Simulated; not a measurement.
# BH7SSi2: geometry optimisation

The task: find the minimum of BH7SSi2 nearest to the start.

Program: an electronic-structure code. Level of theory: RKS PBE-D4/def2-SVP. These are calculated values, not measurements.

### Step 1. Starting geometry

SMILES `B[SiH]([SiH3])S`, 11 atoms, charge 0, spin multiplicity 1.

Atoms are counted from 1 here; the program's logs count them from 0.

Bond lengths: B1–Si2 1.984 Å, B1–S4 2.030 Å, B1–H5 1.217 Å, B1–H6 1.214 Å, Si2–Si3 2.348 Å, Si2–S4 2.324 Å, Si2–H7 1.510 Å, Si3–H8 1.505 Å, Si3–H9 1.506 Å, Si3–H10 1.506 Å, S4–H11 1.365 Å. Angles: Si2–B1–S4 70.7°, Si2–B1–H5 114.4°, Si2–B1–H6 119.3°, S4–B1–H5 106.2°, S4–B1–H6 112.1°, H5–B1–H6 121.3°, B1–Si2–Si3 124.9°, B1–Si2–S4 55.6°, B1–Si2–H7 122.1°, Si3–Si2–S4 103.3°, Si3–Si2–H7 111.8°, S4–Si2–H7 103.3°, Si2–Si3–H8 108.1°, Si2–Si3–H9 109.8°, Si2–Si3–H10 112.0°, H8–Si3–H9 108.8°, H8–Si3–H10 109.4°, H9–Si3–H10 108.6° and more.

Coordinates:

```csv
atom,x (Å),y (Å),z (Å)
B1,-0.8579,1.3732,-0.9769
Si2,0.4633,-0.0609,-0.6104
Si3,1.2549,-0.6467,1.5207
S4,-1.8382,-0.3121,-0.4119
H5,-0.9996,2.1699,-0.0682
H6,-1.1005,1.6788,-2.1269
H7,0.8380,-1.0902,-1.6491
H8,0.4377,0.0963,2.5427
H9,2.6976,-0.2371,1.6605
H10,1.1498,-2.1269,1.7753
H11,-1.9798,-0.9012,-1.6352
```

### Step 2. Relaxation

Contents of input.yaml:

```yaml
crystal:
  periodic: [false, false, false]
  atoms:
    - { symbol: B, position_ang: [-0.857898, 1.373171, -0.976926] }
    - { symbol: Si, position_ang: [0.463288, -0.060915, -0.610417] }
    - { symbol: Si, position_ang: [1.254882, -0.646684, 1.520715] }
    - { symbol: S, position_ang: [-1.838153, -0.312126, -0.411939] }
    - { symbol: H, position_ang: [-0.999555, 2.169872, -0.068215] }
    - { symbol: H, position_ang: [-1.100514, 1.678807, -2.126868] }
    - { symbol: H, position_ang: [0.837964, -1.09022, -1.649068] }
    - { symbol: H, position_ang: [0.437671, 0.096259, 2.542686] }
    - { symbol: H, position_ang: [2.697639, -0.237058, 1.660545] }
    - { symbol: H, position_ang: [1.149809, -2.126881, 1.77534] }
    - { symbol: H, position_ang: [-1.979833, -0.901225, -1.635153] }
basis:
  gaussian: { orbitals: def2-SVP }
hamiltonian:
  xc: pbe
  dispersion: d4
output:
  forces: true
relax:
  f_tol: 0.003
  max_steps: 120
```

The run is started by

```console
> dft run input.yaml --threads 1 --pin off --max-ram 2560MiB --backend cpu --events-out ev --progress --plain --runs-dir out
```

Log:

```text
Warning: RAYON_NUM_THREADS=1 ignored (pool sized by the plan → 1); use --threads N
The last accepted step is kept in <dir> (removed where the run ends without a failure and the disk answers)
Engine: dft, x86_64-unknown-linux-gnu
Functional definition: PBE
  parameter kappa = 0.804
  parameter beta = 0.06672455060314922
  exchange = pbe_x(kappa = kappa, mu = beta*pi^2/3)
  correlation = pbe_c(beta = beta)
1157 factors; their error is unknown
mean field evaluation 1: about -27352.5034 eV, gradient 3.7e1 eV
mean field evaluation 2: about -27344.7152 eV, gradient 5.5e1 eV
mean field evaluation 4: about -27357.5708 eV, gradient 3.9e0 eV
mean field evaluation 8: about -27357.5392 eV, gradient 1.4e-1 eV
mean field evaluation 16: about -27357.5392 eV, gradient 3.4e-5 eV
mean field -27357.53921349 eV, -1005.3710224896 hartree, gradient 3.4e-5 eV, S^2 0.000000; 0 other end points of the search recorded, 0 dependent functions left out
the calculation of the forces begins
reference -27357.53925232 eV, -1005.3710239167 hartree; 28, 28 occupied and 75, 75 virtual orbitals, 1157 factors
relax step   1: F+E_penalty+E_count = -27357.82455944 eV  Δ(F+E_penalty+E_count) = +0.000e0 eV  max|allowed force component| = 1.885e-2 eV/Å  Δτ_max = 0.0000 Å  (26 SCF iters, accepted)
these checks for a lower state are left out or cut short: starts, cluster_reference, orbital_swaps, neighbouring_geometries, increment
1157 factors; their error is unknown
mean field -27357.53917079 eV, -1005.3710209206 hartree, gradient 1.2e-5 eV, S^2 0.000000; 0 other end points of the search recorded, 0 dependent functions left out
the calculation of the forces begins
reference -27357.53920962 eV, -1005.3710223474 hartree; 28, 28 occupied and 75, 75 virtual orbitals, 1157 factors
relax step   2: F+E_penalty+E_count = -27357.82460491 eV  Δ(F+E_penalty+E_count) = -4.547e-5 eV  max|allowed force component| = 9.037e-3 eV/Å  Δτ_max = 0.0055 Å  (22 SCF iters, accepted)
these checks for a lower state are left out or cut short: starts, cluster_reference, orbital_swaps, neighbouring_geometries, increment
1157 factors; their error is unknown
mean field -27357.53922741 eV, -1005.3710230014 hartree, gradient 8.4e-5 eV, S^2 0.000000; 0 other end points of the search recorded, 0 dependent functions left out
the calculation of the forces begins
reference -27357.53926624 eV, -1005.3710244283 hartree; 28, 28 occupied and 75, 75 virtual orbitals, 1157 factors
relax step   3: F+E_penalty+E_count = -27357.82462660 eV  Δ(F+E_penalty+E_count) = -2.169e-5 eV  max|allowed force component| = 5.287e-3 eV/Å  Δτ_max = 0.0018 Å  (19 SCF iters, accepted)
these checks for a lower state are left out or cut short: starts, cluster_reference, orbital_swaps, neighbouring_geometries, increment
1157 factors; their error is unknown
mean field evaluation 32: about -27357.5394 eV, gradient 1.5e-5 eV
mean field -27357.53938468 eV, -1005.3710287808 hartree, gradient 1.5e-5 eV, S^2 0.000000; 0 other end points of the search recorded, 0 dependent functions left out
the calculation of the forces begins
reference -27357.53942347 eV, -1005.3710302063 hartree; 28, 28 occupied and 75, 75 virtual orbitals, 1157 factors
relax step   4: F+E_penalty+E_count = -27357.82475041 eV  Δ(F+E_penalty+E_count) = -1.238e-4 eV  max|allowed force component| = 6.959e-3 eV/Å  Δτ_max = 0.0295 Å  (29 SCF iters, accepted)
these checks for a lower state are left out or cut short: starts, cluster_reference, orbital_swaps, neighbouring_geometries, increment
1157 factors; their error is unknown
mean field -27357.53939290 eV, -1005.3710290827 hartree, gradient 1.7e-5 eV, S^2 0.000000; 0 other end points of the search recorded, 0 dependent functions left out
the calculation of the forces begins
reference -27357.53943169 eV, -1005.3710305083 hartree; 28, 28 occupied and 75, 75 virtual orbitals, 1157 factors
relax step   5: F+E_penalty+E_count = -27357.82477796 eV  Δ(F+E_penalty+E_count) = -2.755e-5 eV  max|allowed force component| = 3.112e-3 eV/Å  Δτ_max = 0.0058 Å  (22 SCF iters, accepted)
these checks for a lower state are left out or cut short: starts, cluster_reference, orbital_swaps, neighbouring_geometries, increment
1157 factors; their error is unknown
mean field -27357.53941623 eV, -1005.3710299402 hartree, gradient 2.6e-5 eV, S^2 0.000000; 0 other end points of the search recorded, 0 dependent functions left out
the calculation of the forces begins
reference -27357.53945502 eV, -1005.3710313658 hartree; 28, 28 occupied and 75, 75 virtual orbitals, 1157 factors
relax step   6: F+E_penalty+E_count = -27357.82478416 eV  Δ(F+E_penalty+E_count) = -6.196e-6 eV  max|allowed force component| = 2.281e-3 eV/Å  Δτ_max = 0.0080 Å  (21 SCF iters, accepted)
1157 factors; their error is unknown
mean field -27357.53941623 eV, -1005.3710299402 hartree, gradient 2.5e-5 eV, S^2 0.000000; 1 other end points of the search recorded, 0 dependent functions left out
the calculation of the forces begins
reference -27357.53945502 eV, -1005.3710313658 hartree; 28, 28 occupied and 75, 75 virtual orbitals, 1157 factors
Total energy: -27357.82482295 eV, -1005.3815184438 hartree
Atom 0 at    -0.867902     1.372639    -0.973184 Å, force    -0.001541    -0.001088    -0.000317 eV/Å
Atom 1 at     0.466029    -0.049839    -0.609097 Å, force     0.002281     0.001001     0.001323 eV/Å
Atom 2 at     1.254817    -0.643457     1.521194 Å, force     0.000158    -0.001051     0.001218 eV/Å
Atom 3 at    -1.833815    -0.323713    -0.417270 Å, force     0.000721     0.000662    -0.001274 eV/Å
Atom 4 at    -1.021403     2.165233    -0.063007 Å, force     0.000139    -0.000236    -0.000187 eV/Å
Atom 5 at    -1.107328     1.678904    -2.123764 Å, force     0.000142     0.000157    -0.000205 eV/Å
Atom 6 at     0.853559    -1.073446    -1.648838 Å, force    -0.000671    -0.000207    -0.000612 eV/Å
Atom 7 at     0.467417     0.127154     2.545889 Å, force     0.000126    -0.000481     0.000379 eV/Å
Atom 8 at     2.710515    -0.278143     1.649636 Å, force    -0.000942     0.000509    -0.001394 eV/Å
Atom 9 at     1.106771    -2.118986     1.780646 Å, force    -0.000248     0.000380     0.000159 eV/Å
Atom 10 at    -1.963360    -0.913346    -1.641505 Å, force    -0.000165     0.000355     0.000909 eV/Å
Dipole moment:     0.048301    -0.386662    -0.082162 e Å
```

Run time: 68 s. Hardware: 1 thread of Intel Xeon at 2.50GHz (Skylake/Cascade Lake), shared host; peak memory 0.15 GiB.

Step by step:

```csv
step,energy from step 1 (eV),largest force component (eV/Å)
1,0.0000,0.0188
2,0.0000,0.0090
3,-0.0001,0.0053
4,-0.0002,0.0070
5,-0.0002,0.0031
6,-0.0002,0.0023
```

Distances of close pairs at the start and the end, largest changes first:

```csv
bond,before (Å),after (Å),change (Å)
Si2–S4,2.324,2.324,+0.000
B1–Si2,1.984,1.984,-0.000
Si2–Si3,2.348,2.348,+0.000
B1–S4,2.030,2.030,-0.000
B1–H5,1.217,1.217,-0.000
Si3–H10,1.506,1.505,-0.000
B1–H6,1.214,1.214,+0.000
Si3–H8,1.505,1.505,-0.000
```

### Step 3. Outcome

| quantity | value |
| --- | --- |
| energy gained | 0.0002 eV |
| root mean square move | 0.027 Å |
| dipole moment | 1.91 D |

In words: Bond lengths: B1–Si2 1.984 Å, B1–S4 2.030 Å, B1–H5 1.217 Å, B1–H6 1.214 Å, Si2–Si3 2.348 Å, Si2–S4 2.324 Å, Si2–H7 1.510 Å, Si3–H8 1.505 Å, Si3–H9 1.506 Å, Si3–H10 1.505 Å, S4–H11 1.365 Å. Angles: Si2–B1–S4 70.8°, Si2–B1–H5 114.5°, Si2–B1–H6 119.2°, S4–B1–H5 106.2°, S4–B1–H6 112.1°, H5–B1–H6 121.3°, B1–Si2–Si3 125.0°, B1–Si2–S4 55.5°, B1–Si2–H7 122.2°, Si3–Si2–S4 103.2°, Si3–Si2–H7 111.5°, S4–Si2–H7 103.4°, Si2–Si3–H8 108.2°, Si2–Si3–H9 109.9°, Si2–Si3–H10 111.8°, H8–Si3–H9 108.9°, H8–Si3–H10 109.5°, H9–Si3–H10 108.5° and more. No frequencies were computed here.
